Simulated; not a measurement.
# BMoW: the cost of one run

Program: an electronic-structure code. Level of theory: DFT PBE, scalar-relativistic, plane waves, PAW. These are calculated values, not measurements.

## Step 1: The system as given

Symmetry: P6/mmm, No. 191, hexagonal system. Conventional cell: a = 3.909 Å, b = 3.909 Å, c = 7.919 Å, α = 90.00°, β = 90.00°, γ = 120.00°. B (site symmetry 6/mmm) is surrounded by 2 W at 2.39 Å. B (site symmetry 6/mmm) has 2 W at 1.57 Å and 6 Mo at 2.26 Å as nearest neighbours. Around Mo (site symmetry -6m2) lie 3 Mo at 2.26 Å and 3 B at 2.26 Å. Around W (site symmetry 6mm) lie 1 B at 1.57 Å.

Structure file:

```
CELL_PARAMETERS angstrom
3.90852 0.00000 0.00000
-1.95426 3.38488 0.00000
0.00000 0.00000 7.91858
ATOMIC_POSITIONS crystal
B 0.00000 0.00000 0.00000
B 0.00000 0.00000 0.50000
Mo 0.33333 0.66667 0.50000
Mo 0.66667 0.33333 0.50000
W 0.00000 0.00000 0.30231
W 0.00000 0.00000 0.69769
```

Recipe of the guess: random cell by space group and Wyckoff sites (P6/mmm, No. 191). The dimensions are guesses.

## Step 2: The guess as it stands, on a coarse mesh

Contents of input.yaml:

```yaml
crystal:
  lattice:
    - [3.90852454, 0.0, 0.0]
    - [-1.95426227, 3.38488154, 0.0]
    - [0.0, 0.0, 7.91858495]
  atoms:
    - { symbol: B, position: [0.0, 0.0, 0.0] }
    - { symbol: B, position: [0.0, 0.0, 0.5] }
    - { symbol: Mo, position: [0.33333333, 0.66666667, 0.5] }
    - { symbol: Mo, position: [0.66666667, 0.33333333, 0.5] }
    - { symbol: W, position: [0.0, 0.0, 0.30230586] }
    - { symbol: W, position: [0.0, 0.0, 0.69769414] }
basis:
  ecutwfc: 420
kpoints:
  mp_grid: { grid: [6, 6, 2] }
hamiltonian:
  xc: pbe
scf:
  occupations: { method: gaussian, width: 0.1 }
  lower_state_search: "off"
output:
  forces: true
  stress: true
  eigenvalues: true
```

Run with:

```sh
dft run input.yaml --threads 1 --pin off --max-ram 2560MiB --backend cpu --events-out ev --progress --plain --runs-dir out
```

Q: Estimate wall time and peak memory on 1 thread of Intel Xeon Platinum 8259CL at 2.50GHz (Skylake/Cascade Lake), shared host.

About 4.1 s, with a peak of 0.45 GiB.
